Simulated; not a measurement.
# GaN (honeycomb monolayer type, one sheet): from bands to localised orbitals

Where do the localised orbitals of GaN (honeycomb monolayer type, one sheet) sit, how far are they spread, and how do the settings change that? The runs, in order: PBE, anion s p, 6×6×1; PBE, anion s p, 12×12×1; PBE, anion p, 6×6×1; PBE, all s p, disentangled, 6×6×1; PBE, cation s and anion p, disentangled, 6×6×1; r2SCAN, anion s p, 6×6×1; r2SCAN, anion p, 6×6×1; r2SCAN, all s p, disentangled, 6×6×1; PBE with spin-orbit coupling, anion s p, 6×6×1; PBE with spin-orbit coupling, cation s and anion p, disentangled, 6×6×1; PBE with spin-orbit coupling, anion p, 6×6×1 (level, trial orbitals, Wannier mesh).

Method: plane waves, PAW.

**1. Starting point**

The structure is hexagonal, space group P-6m2 (No. 187). The conventional cell has a = 3.181 Å, b = 3.181 Å, c = 24.600 Å, α = 90.00°, β = 90.00°, γ = 120.00°. Ga (site symmetry -6m2) is surrounded by 3 N at 1.84 Å. N (site symmetry -6m2) has 3 Ga at 1.84 Å as nearest neighbours.

Structure file:

```cif
data_structure
_symmetry_space_group_name_H-M 'P 1'
_symmetry_Int_Tables_number 1
_cell_length_a 3.1806
_cell_length_b 3.1806
_cell_length_c 24.6000
_cell_angle_alpha 90.000
_cell_angle_beta 90.000
_cell_angle_gamma 120.000
_cell_volume 215.52
loop_
_atom_site_label
_atom_site_type_symbol
_atom_site_fract_x
_atom_site_fract_y
_atom_site_fract_z
_atom_site_occupancy
Ga1 Ga 0.33333 0.66667 0.33333 1
N1 N 0.66667 0.33333 0.33333 1
```

The cell was relaxed beforehand with r2SCAN; those runs aren't shown. The cell holds one sheet and vacuum, and is periodic in the plane alone; ε, where given, is a mean over the whole height of the cell, so ε₂ and ε₁ − 1 scale inversely with that height and aren't the sheet's own values.

**2. PBE, anion s p, 6×6×1**

input.yaml

```yaml
crystal:
  lattice:
    - [3.1806424344, 0.0, 0.0]
    - [-1.5903212172, 2.7545171485, 0.0]
    - [0.0, 0.0, 24.6]
  atoms:
    - { symbol: Ga, position: [0.3333333333, 0.6666666667, 0.3333333333] }
    - { symbol: "N", position: [0.6666666667, 0.3333333333, 0.3333333333] }
  periodic: [true, true, false]
kpoints:
  mp_grid: { grid: [9, 9, 1] }
  band_path:
    path:
      - [0, 0, 0]
      - [0.5, 0, 0]
      - [0.3333333333333, 0.3333333333333, 0]
      - [0, 0, 0]
    npoints: 10
hamiltonian:
  xc: pbe
scf:
  occupations: { method: fixed }
  n_extra_bands: 6
output:
  forces: false
  stress: false
  eigenvalues: true
  wannier:
    kmesh: [6, 6, 1]
    projections: [{ species: "N", l: s, shell: 2 }, { species: "N", l: p, shell: 2 }]
    minimise: true
    write_hr: true
    conv_tol: 1.0e-08
    max_iter: 3000
```

The run is started by

```sh
$ dft run input.yaml --threads 4 --pin off --max-ram 5529MiB --backend cpu --events-out ev --progress --plain --runs-dir out
```

Output, cut to the lines that bear on the results:

```text
Warning: RAYON_NUM_THREADS=4 ignored (pool sized by the plan → 4); use --threads N
scf.n_extra_bands = 6 over 9 filled bands (N_el = 18.0): the run solves 15 bands
[...]
Pseudopotentials: kind: paw
Pseudopotential: Ga, paw, valence charge 13, recommended cutoff 420 eV (normal), Ga.paw
Pseudopotential: N, paw, valence charge 5, recommended cutoff 420 eV (normal), N.paw
Functional definition: PBE
[...]
Crystal: 2 atoms, lattice volume = 215.524 Å³
Basis set: ecut = 420 eV, 4259 PW (Γ)
Bands: 15, of which v1, the nominal top of the filled ones, is band 9 counted from 1 (8 counted from 0)
Symmetry: 12 space group operations
Space group: P-6m2 (ITA 187), of the structure as read, at distance tolerance 6.0e-5 Å
[...]
SCF converged after 7 iterations
Free energy (F): -4167.195349 eV
[...]
E sigma→0 (E₀):  -4167.195349 eV
Fermi energy:    -5.283320 eV
[...]
--- Band table (eV; the first three rows and the last of 12) ---
  k-point 0: bands = ["-20.6660", "-18.6512", "-18.6512", "-18.3644", "-18.3644", "-17.6927", "-7.9431", "-5.5089", "-5.5089", "-2.9583", "-0.5141 (-0.5165°)", "-0.1086 (-0.1343°)", "0.5374", "0.7375", "1.7498"]
[...]
  ° read free of the cell's end (the report's vacuum.weakly_bound_levels)
  °? not known for the slab's own: over its row's bound_up_to_ev there, or no deeper under its free states than its continued_xc_part_ev in size
Wannier search: line search 1 of at most 3000: gauge-dependent spread (as the search counts it) 0.4625143 Å², largest recent change 1.5e-1 Å² and fall left 2.2e-4 Å² against conv_tol 1.0e-8 Å², 0 stops escaped
```

Wall time 2.5 s (4 threads of Arm Neoverse V2, shared host); peak memory 0.42 GiB.

wannier.win, as written (k points left out):

```
! dft wannier90 interface
! projections by site (counted from 0) and shell: 1 2S, 1 2P
! states of the run's bands (counted from 1): 1-1, 7-9
! their least projectability: 0.3988
num_bands = 4
num_wann  = 4
num_iter  = 2000
conv_tol = 1e-8
conv_window = 5
guiding_centres = true
write_hr = true

begin unit_cell_cart
Ang
  3.1806424343739157  0.0  0.0
  -1.5903212171869578  2.75451714852259  0.0
  0.0  0.0  24.6
end unit_cell_cart

begin atoms_frac
Ga  0.3333333333333333  0.6666666666666666  0.3333333333333333
N  0.6666666666666666  0.33333333333333326  0.3333333333333333
end atoms_frac

mp_grid = 6 6 1
```

wannier.win names the bands that the functions span: 1, 7-9 (counted from 1; 9 are filled).

The head of wannier.spreads.toml:

```toml
omega_i_ang2 = 6.052388968211233
omega_d_ang2 = 0.013085220666357566
omega_od_ang2 = 0.21557253675986243
omega_total_ang2 = 6.281046725637452
least_projectability = 0.3987735998990393
b_vectors_match_mmn = true
n_iter = 26
converged = true
rejected_fitted_steps = 1
```

The functions (centres in Å, on-site energies from the top of the filled bands):

| n | x | y | z | spread (Å²) | on-site (eV) | nearest atoms | distance (Å) |
| --- | --- | --- | --- | --- | --- | --- | --- |
| 1 | 1.590 | 0.642 | 8.290 | 1.574 | -5.911 | N2 | 0.29 |
| 2 | 1.590 | 0.918 | 7.929 | 1.559 | -4.788 | N2 | 0.27 |
| 3 | 1.830 | 1.056 | 8.290 | 1.574 | -5.911 | N2 | 0.29 |
| 4 | 1.351 | 1.056 | 8.290 | 1.574 | -5.911 | N2 | 0.29 |

The largest hoppings ⟨m, 0|H|n, R⟩, one of each Hermitian pair (signs follow the phases of the functions):

| m | n | R | distance (Å) | t (eV) |
| --- | --- | --- | --- | --- |
| 2 | 3 | 0 0 0 | 0.45 | 3.543 |
| 2 | 4 | 0 0 0 | 0.45 | -3.543 |
| 1 | 2 | 0 0 0 | 0.45 | -3.543 |
| 3 | 4 | 0 0 0 | 0.48 | 2.576 |
| 1 | 4 | 0 0 0 | 0.48 | -2.576 |
| 1 | 3 | 0 0 0 | 0.48 | 2.576 |
| 3 | 1 | 1 1 0 | 2.70 | 0.797 |
| 3 | 4 | 1 0 0 | 2.70 | 0.797 |
| 4 | 1 | 0 1 0 | 2.70 | -0.797 |
| 1 | 1 | 1 1 0 | 3.18 | 0.398 |
| 1 | 1 | 0 1 0 | 3.18 | 0.398 |
| 4 | 4 | 1 0 0 | 3.18 | 0.398 |
| 3 | 3 | 1 0 0 | 3.18 | 0.398 |
| 4 | 4 | 0 1 0 | 3.18 | 0.398 |

Interpolated bands at the corners of the path, eV from the top of the filled bands:

| point | e1 | e2 | e3 | e4 |
| --- | --- | --- | --- | --- |
| Γ | -15.38 | -2.66 | -0.23 | -0.23 |
| M | -14.71 | -6.13 | -2.08 | -0.35 |
| K | -14.62 | -5.57 | -4.33 | 0.00 |
| Γ | -15.38 | -2.66 | -0.23 | -0.23 |

Along the path each interpolated band stays within 0.00, 0.04, 0.06, 0.01 eV of the nearest computed level, from the lowest band up.

**3. PBE, anion s p, 12×12×1**

input.yaml: that of step 2 with these lines changed.

```diff
@@ -28,3 +28,3 @@
   wannier:
-    kmesh: [6, 6, 1]
+    kmesh: [12, 12, 1]
     projections: [{ species: "N", l: s, shell: 2 }, { species: "N", l: p, shell: 2 }]
@@ -34 +34,5 @@
     max_iter: 3000
+  write_density: true
+  write_potential: true
+  elf: true
+  volumetric_format: npy
```

The run is started by

```sh
$ dft run input.yaml --threads 4 --pin off --max-ram 5529MiB --backend cpu --events-out ev --progress --plain --runs-dir out
```

Output, cut to the lines that bear on the results:

```text
Warning: RAYON_NUM_THREADS=4 ignored (pool sized by the plan → 4); use --threads N
scf.n_extra_bands = 6 over 9 filled bands (N_el = 18.0): the run solves 15 bands
[...]
Pseudopotentials: kind: paw
Pseudopotential: Ga, paw, valence charge 13, recommended cutoff 420 eV (normal), Ga.paw
Pseudopotential: N, paw, valence charge 5, recommended cutoff 420 eV (normal), N.paw
Functional definition: PBE
[...]
Crystal: 2 atoms, lattice volume = 215.524 Å³
Basis set: ecut = 420 eV, 4259 PW (Γ)
Bands: 15, of which v1, the nominal top of the filled ones, is band 9 counted from 1 (8 counted from 0)
[...]
WARN: The output density's exchange-correlation potential varies sharply where the density is thin. Do not read a vacuum level from v_tot or v_xc, or from such a field of the output density. On a cell that repeats whose density bears no net charge and no dipole along the vacuum's axis use [...]
Fermi energy:    -5.283320 eV
[...]
--- Band table (eV; the first three rows and the last of 12) ---
  k-point 0: bands = ["-20.6660", "-18.6512", "-18.6512", "-18.3644", "-18.3644", "-17.6927", "-7.9431", "-5.5089", "-5.5089", "-2.9583", "-0.5141 (-0.5165°)", "-0.1086 (-0.1343°)", "0.5374", "0.7375", "1.7498"]
[...]
  ° read free of the cell's end (the report's vacuum.weakly_bound_levels)
  °? not known for the slab's own: over its row's bound_up_to_ev there, or no deeper under its free states than its continued_xc_part_ev in size
Wannier search: line search 1 of at most 3000: gauge-dependent spread (as the search counts it) 0.4502227 Å², largest recent change 2.0e-1 Å² and fall left 1.2e-4 Å² against conv_tol 1.0e-8 Å², 0 stops escaped
```

It took 3.3 s on 4 threads of Arm Neoverse V2, shared host; peak memory 0.44 GiB.

wannier.win names the bands that the functions span: 1, 7-9 (counted from 1; 9 are filled).

The head of wannier.spreads.toml:

```toml
omega_i_ang2 = 6.425460321029391
omega_d_ang2 = 0.013281991186184061
omega_od_ang2 = 0.19135305544252618
omega_total_ang2 = 6.630095367658101
least_projectability = 0.3987735998460574
b_vectors_match_mmn = true
n_iter = 23
converged = true
rejected_fitted_steps = 2
```

The functions (centres in Å, on-site energies from the top of the filled bands):

| n | x | y | z | spread (Å²) | on-site (eV) | nearest atoms | distance (Å) |
| --- | --- | --- | --- | --- | --- | --- | --- |
| 1 | 1.362 | 1.050 | 8.108 | 1.671 | -5.822 | N2 | 0.28 |
| 2 | 1.590 | 0.918 | 8.477 | 1.616 | -5.059 | N2 | 0.28 |
| 3 | 1.819 | 1.050 | 8.108 | 1.671 | -5.822 | N2 | 0.28 |
| 4 | 1.590 | 0.654 | 8.108 | 1.671 | -5.822 | N2 | 0.28 |

Along the path each interpolated band stays within 0.00, 0.00, 0.00, 0.00 eV of the nearest computed level, from the lowest band up.

**4. PBE, anion p, 6×6×1**

input.yaml: that of step 3 with these lines changed.

```diff
@@ -28,4 +28,4 @@
   wannier:
-    kmesh: [12, 12, 1]
-    projections: [{ species: "N", l: s, shell: 2 }, { species: "N", l: p, shell: 2 }]
+    kmesh: [6, 6, 1]
+    projections: [{ species: "N", l: p, shell: 2 }]
     minimise: true
@@ -34,5 +34 @@
     max_iter: 3000
-  write_density: true
-  write_potential: true
-  elf: true
-  volumetric_format: npy
```

The run is started by

```sh
$ dft run input.yaml --threads 4 --pin off --max-ram 5529MiB --backend cpu --events-out ev --progress --plain --runs-dir out
```

Output, cut to the lines that bear on the results:

```text
Warning: RAYON_NUM_THREADS=4 ignored (pool sized by the plan → 4); use --threads N
scf.n_extra_bands = 6 over 9 filled bands (N_el = 18.0): the run solves 15 bands
[...]
Pseudopotentials: kind: paw
Pseudopotential: Ga, paw, valence charge 13, recommended cutoff 420 eV (normal), Ga.paw
Pseudopotential: N, paw, valence charge 5, recommended cutoff 420 eV (normal), N.paw
Functional definition: PBE
[...]
Crystal: 2 atoms, lattice volume = 215.524 Å³
[...]
  ° read free of the cell's end (the report's vacuum.weakly_bound_levels)
  °? not known for the slab's own: over its row's bound_up_to_ev there, or no deeper under its free states than its continued_xc_part_ev in size
Wannier search: line search 1 of at most 3000: gauge-dependent spread (as the search counts it) 0.0850799 Å², largest recent change 7.4e-3 Å² and fall left 1.8e-6 Å² against conv_tol 1.0e-8 Å², 0 stops escaped
```

Run time: 2.4 s. Hardware: 4 threads of Arm Neoverse V2, shared host; peak memory 0.41 GiB.

wannier.win names the bands that the functions span: 7-9 (counted from 1; 9 are filled).

The head of wannier.spreads.toml:

```toml
omega_i_ang2 = 4.640407226142273
omega_d_ang2 = 0.010231577044840333
omega_od_ang2 = 0.07483961414500696
omega_total_ang2 = 4.72547841733212
least_projectability = 0.7518319374101992
b_vectors_match_mmn = true
n_iter = 7
converged = true
rejected_fitted_steps = 0
```

The functions (centres in Å, on-site energies from the top of the filled bands):

| n | x | y | z | spread (Å²) | on-site (eV) | nearest atoms | distance (Å) |
| --- | --- | --- | --- | --- | --- | --- | --- |
| 1 | 1.590 | 0.918 | 8.200 | 1.550 | -1.033 | N2 | 0.00 |
| 2 | 1.590 | 1.053 | 8.200 | 1.587 | -3.321 | N2 | 0.13 |
| 3 | 1.590 | 0.780 | 8.200 | 1.588 | -3.319 | N2 | 0.14 |

The largest hoppings ⟨m, 0|H|n, R⟩, one of each Hermitian pair (signs follow the phases of the functions):

| m | n | R | distance (Å) | t (eV) |
| --- | --- | --- | --- | --- |
| 2 | 2 | 1 0 0 | 3.18 | 0.975 |
| 3 | 3 | 1 1 0 | 3.18 | 0.730 |
| 3 | 3 | 0 1 0 | 3.18 | 0.730 |
| 2 | 3 | 0 1 0 | 2.95 | -0.554 |
| 2 | 3 | 1 1 0 | 2.95 | 0.554 |
| 1 | 1 | 0 1 0 | 3.18 | -0.306 |
| 1 | 1 | 1 1 0 | 3.18 | -0.306 |
| 1 | 1 | 1 0 0 | 3.18 | -0.306 |

Interpolated bands at the corners of the path, eV from the top of the filled bands:

| point | e1 | e2 | e3 |
| --- | --- | --- | --- |
| Γ | -2.66 | -0.23 | -0.23 |
| M | -6.13 | -2.08 | -0.35 |
| K | -5.57 | -4.33 | 0.00 |
| Γ | -2.66 | -0.23 | -0.23 |

Along the path each interpolated band stays within 0.04, 0.06, 0.01 eV of the nearest computed level, from the lowest band up.

(Continued in part 2 of 4.)
